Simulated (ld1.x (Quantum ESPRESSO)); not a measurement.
# A PAW potential for cadmium, from input to tests, part 2 of 2

Aim: build the potential from the settings below, then test how well it stands in for the atom: other configurations, scattering, ghost states and the plane-wave cutoff that it needs.

ld1.x (Quantum ESPRESSO) 7.5; LDA (PZ), scalar-relativistic. Step numbers count through all parts.

## Step 3: Transferability test

Contents of Cd.test.in:

```
 &input
   title='Cd', zed=48., rel=1, dft='PZ', iswitch=2,
   config='[Kr] 4d10 5s2 5p0'
 /
 &test
   file_pseudo='Cd.UPF', nconf=10,
   configts(1)='4s2 4p6 4d10 5s2 5p0',
   configts(2)='4s2 4p6 4d10 5s1 5p0',
   configts(3)='4s2 4p6 4d10 5s0 5p0',
   configts(4)='4s2 4p6 4d9 5s0 5p0',
   configts(5)='4s2 4p6 4d10 5s1.5 5p0',
   configts(6)='4s2 4p6 4d8 5s0 5p0',
   configts(7)='4s1 4p6 4d10 5s2 5p0',
   configts(8)='4s2 4p6 4d9 5s2 5p1',
   configts(9)='4s2 4p6 4d10 5s1 5p0', lsdts(9)=1,
   configts(10)='4s2 4p6 4d9 5s0 5p0', lsdts(10)=1
 /
```

On the command line:

```console
$ ld1.x < Cd.test.in > Cd.test.out
```

Cd.test.out, the pseudopotential blocks, each with the warnings that came before it:

```text
     Warning: n=3, l=1 expected 1 nodes, found 0
     ---------------------- Testing the pseudopotential ----------------------

     Cd
     scalar relativistic calculation

     atomic number is 48.00   valence charge is 20.00
     dft =SLA  PZ   NOGX NOGC   lsd =0 sic =0 latt =0  beta=0.20 tr2=1.0E-14
     mesh =1239 r(mesh) =  99.86297 xmin = -7.00 dx = 0.01250

     n l     nl             e AE (Ry)        e PS (Ry)    De AE-PS (Ry)
     1 0     4S   1( 2.00)       -7.77929       -7.77920       -0.00009
     2 1     4P   1( 6.00)       -4.92338       -4.92316       -0.00022
     3 2     4D   1(10.00)       -0.87432       -0.87425       -0.00007
     2 0     5S   1( 2.00)       -0.43815       -0.43817        0.00002
     3 1     5P   1( 0.00)       -0.09777       -0.09777        0.00000

     eps = 5.8E-15  iter = 10

     Etot =  -11179.219158 Ry,   -5589.609579 Ha, -152101.025213 eV
     Etotps =  -595.933686 Ry,    -297.966843 Ha,   -8108.090860 eV

     Ekin =     447.976606 Ry,     223.988303 Ha,    6095.032221 eV
     Encl =   -1036.735640 Ry,    -518.367820 Ha,  -14105.506972 eV
     Ehrt =     291.229453 Ry,     145.614727 Ha,    3962.378567 eV
     Ecxc =    -298.404105 Ry,    -149.202052 Ha,   -4059.994676 eV
     (Ecc =     -84.341766 Ry,     -42.170883 Ha,   -1147.528189 eV)

     ---------------------- End of pseudopotential test ----------------------

     ---------------------- Testing the pseudopotential ----------------------

     Cd
     [...]
     n l     nl             e AE (Ry)        e PS (Ry)    De AE-PS (Ry)
     1 0     4S   1( 2.00)       -8.43448       -8.43645        0.00198
     2 1     4P   1( 6.00)       -5.57948       -5.59381        0.01433  !
     3 2     4D   1(10.00)       -1.52467       -1.52616        0.00149
     2 0     5S   1( 1.00)       -0.98913       -0.98466       -0.00447
     3 1     5P   1( 0.00)       -0.55977       -0.55977        0.00000

     eps = 5.2E-15  iter = 19

     Etot =  -11178.511514 Ry,   -5589.255757 Ha, -152091.397233 eV
     Etotps =  -595.228234 Ry,    -297.614117 Ha,   -8098.492693 eV
     dEtot_ae =       0.707643 Ry
     dEtot_ps =       0.705452 Ry,   Delta E=       0.002191 Ry

     [...]
     ---------------------- End of pseudopotential test ----------------------

     Warning: n=2, l=1 expected 0 nodes, found 1
     ---------------------- Testing the pseudopotential ----------------------

     Cd
     [...]
     n l     nl             e AE (Ry)        e PS (Ry)    De AE-PS (Ry)
     1 0     4S   1( 2.00)       -9.17672       -9.17934        0.00262
     2 1     4P   1( 6.00)       -6.32228       -6.33918        0.01690  !
     3 2     4D   1(10.00)       -2.25686       -2.25668       -0.00018
     2 0     5S   1( 0.00)       -1.59176       -1.58693       -0.00483
     3 1     5P   1( 0.00)       -1.08233       -1.08233        0.00000

     eps = 1.8E-16  iter = 21

     Etot =  -11177.223819 Ry,   -5588.611909 Ha, -152073.877243 eV
     Etotps =  -593.945714 Ry,    -296.972857 Ha,   -8081.043114 eV
     dEtot_ae =       1.995339 Ry
     dEtot_ps =       1.987973 Ry,   Delta E=       0.007366 Ry

     [...]
     ---------------------- End of pseudopotential test ----------------------

     ---------------------- Testing the pseudopotential ----------------------

     Cd
     [...]
     n l     nl             e AE (Ry)        e PS (Ry)    De AE-PS (Ry)
     1 0     4S   1( 2.00)      -10.39423      -10.39871        0.00448
     2 1     4P   1( 6.00)       -7.52246       -7.54192        0.01946  !
     3 2     4D   1( 9.00)       -3.38495       -3.38596        0.00101
     2 0     5S   1( 0.00)       -2.39505       -2.38990       -0.00515  !
     3 1     5P   1( 0.00)       -1.78799       -1.78799        0.00000

     eps = 3.5E-15  iter = 18

     Etot =  -11174.412074 Ry,   -5587.206037 Ha, -152035.621508 eV
     Etotps =  -591.133281 Ry,    -295.566641 Ha,   -8042.778018 eV
     dEtot_ae =       4.807084 Ry
     dEtot_ps =       4.800405 Ry,   Delta E=       0.006678 Ry

     [...]
     ---------------------- End of pseudopotential test ----------------------

     ---------------------- Testing the pseudopotential ----------------------

     Cd
     [...]
     n l     nl             e AE (Ry)        e PS (Ry)    De AE-PS (Ry)
     1 0     4S   1( 2.00)       -8.09421       -8.09582        0.00161
     2 1     4P   1( 6.00)       -5.23878       -5.24794        0.00916  !
     3 2     4D   1(10.00)       -1.18741       -1.18901        0.00160
     2 0     5S   1( 1.50)       -0.70486       -0.70257       -0.00229
     3 1     5P   1( 0.00)       -0.31718       -0.31718        0.00000

     eps = 6.7E-15  iter = 20

     Etot =  -11178.934303 Ry,   -5589.467152 Ha, -152097.149572 eV
     Etotps =  -595.649351 Ry,    -297.824676 Ha,   -8104.222284 eV
     dEtot_ae =       0.284854 Ry
     dEtot_ps =       0.284335 Ry,   Delta E=       0.000519 Ry

     [...]
     ---------------------- End of pseudopotential test ----------------------

     ---------------------- Testing the pseudopotential ----------------------

     Cd
     [...]
     n l     nl             e AE (Ry)        e PS (Ry)    De AE-PS (Ry)
     1 0     4S   1( 2.00)      -11.71743      -11.72531        0.00788  !
     2 1     4P   1( 6.00)       -8.82386       -8.84693        0.02307  !
     3 2     4D   1( 8.00)       -4.61012       -4.61357        0.00345
     2 0     5S   1( 0.00)       -3.26790       -3.26343       -0.00447
     3 1     5P   1( 0.00)       -2.57212       -0.77177       -1.80036  !

     eps = 3.7E-15  iter = 17

     Etot =  -11170.422659 Ry,   -5585.211330 Ha, -151981.342757 eV
     Etotps =  -587.141159 Ry,    -293.570580 Ha,   -7988.462430 eV
     dEtot_ae =       8.796498 Ry
     dEtot_ps =       8.792527 Ry,   Delta E=       0.003971 Ry

     [...]
     ---------------------- End of pseudopotential test ----------------------
```

4 tests gave no usable energy difference (4s1 4p6 4d10 5s2 5p0; 4s2 4p6 4d9 5s2 5p1); the test run stopped with "negative rho".

Excitation and ionisation energies from 4s2 4p6 4d10 5s2 5p0, with the error of the potential. A star marks tests that logged a warning.

| valence configuration | charge | ΔE all-electron (eV) | error AE − PS (meV) |
| --- | --- | --- | --- |
| 4s2 4p6 4d10 5s1 5p0 | +1 | 9.628 | +30 |
| 4s2 4p6 4d10 5s0 5p0 * | +2 | 27.148 | +100 |
| 4s2 4p6 4d9 5s0 5p0 | +3 | 65.404 | +91 |
| 4s2 4p6 4d10 5s1.5 5p0 | +0.5 | 3.876 | +7.1 |
| 4s2 4p6 4d8 5s0 5p0 | +4 | 119.682 | +54 |

## Step 4: Logarithmic derivatives

Taken from the files of the generation run. The phase is arctan(r·u′/u) with u = r·R, unwrapped, with energies in Ry. A pole is an energy at which the radial function vanishes at the test radius. The pseudo phase is shifted by a multiple of π to meet the all-electron one at the reference energy. Levels narrower than the energy grid can be missing from the poles. The last column is the largest difference on the grid between −1 and +1 Ry.

```tsv
channel	radius (bohr)	reference (Ry)	poles AE	poles PS	window around the reference with phases within 0.05 rad (Ry)	largest difference near zero (rad)
p	2.31	-0.10	-4.87, 4.28	-4.87, 3.38	below 2.6	0.027
d	2.31	-0.87	-0.55	-0.55	the whole range	0.000
```

Phases (rad) along the scan:

```csv
E (Ry),p AE,p PS,d AE,d PS
-10.00,1.427,1.427,1.434,1.434
-9.52,1.423,1.422,1.430,1.430
-9.04,1.418,1.418,1.427,1.427
-8.56,1.413,1.413,1.423,1.423
-8.08,1.408,1.407,1.418,1.418
-7.60,1.401,1.401,1.413,1.413
-7.12,1.394,1.393,1.408,1.408
-6.64,1.385,1.384,1.402,1.402
-6.16,1.373,1.371,1.396,1.396
-5.68,1.353,1.351,1.388,1.388
-5.20,1.282,1.280,1.379,1.379
-4.72,-1.696,-1.697,1.369,1.369
-4.24,-1.763,-1.765,1.357,1.357
-3.76,-1.789,-1.791,1.342,1.342
-3.28,-1.812,-1.814,1.323,1.323
-2.80,-1.838,-1.839,1.297,1.297
-2.32,-1.868,-1.870,1.256,1.256
-1.84,-1.909,-1.911,1.180,1.180
-1.36,-1.965,-1.966,0.925,0.925
-0.88,-2.050,-2.051,-1.124,-1.124
-0.40,-2.195,-2.195,-1.640,-1.640
0.08,-2.480,-2.480,-1.762,-1.762
0.56,-3.076,-3.090,-1.843,-1.843
1.04,-3.813,-3.849,-1.930,-1.930
1.52,-4.223,-4.264,-2.050,-2.050
2.00,-4.420,-4.463,-2.257,-2.257
2.48,-4.529,-4.578,-2.685,-2.685
2.96,-4.600,-4.657,-3.445,-3.442
3.44,-4.649,-4.720,-4.033,-4.031
3.92,-4.688,-4.780,-4.311,-4.309
4.40,-4.720,-4.847,-4.454,-4.452
4.88,-4.748,-4.939,-4.540,-4.537
```

## Step 5: Plane-wave convergence, by spherical Bessel functions

A separate test, outside the generator: the pseudo-atom's Hamiltonian at the reference potential is diagonalised in spherical Bessel functions j_l(qr) that vanish at 20 bohr, with q² up to the cutoff.

No cutoffs are read. The overlap operator is not positive in s (lowest eigenvalue -0.011), so the test is not defined there. The ghost test is not conclusive.

## Step 6: Summary of results

What follows sums up all 2 parts.

| quantity | value |
| --- | --- |
| cutoffs | not determined |
| bound ghosts | not determined |
| largest test error (AE − PS) | +100 meV, for 4s2 4p6 4d10 5s0 5p0 (one of 2 tests with a warning) (4 tests unsolved) |
| largest phase difference near zero energy, channels read | 0.027 rad |
| lowest eigenvalue of the overlap (Bessel basis) | -0.011 (s) |

The overlap operator is not positive definite in s, so a plane-wave run would break down once the basis is large enough. By total energies transferability is poor: the largest error is 100 meV on 27.1 eV, for 4s2 4p6 4d10 5s0 5p0. The test run broke off, so later configurations gave nothing; the verdict rests on few tests. No cutoffs are read. Ghosts could not be judged. Near zero energy the phases of the channels with partial waves agree within 0.027 rad.

Timing: the calculation behind this took 2.9 s of wall time on one thread (processor not recorded).
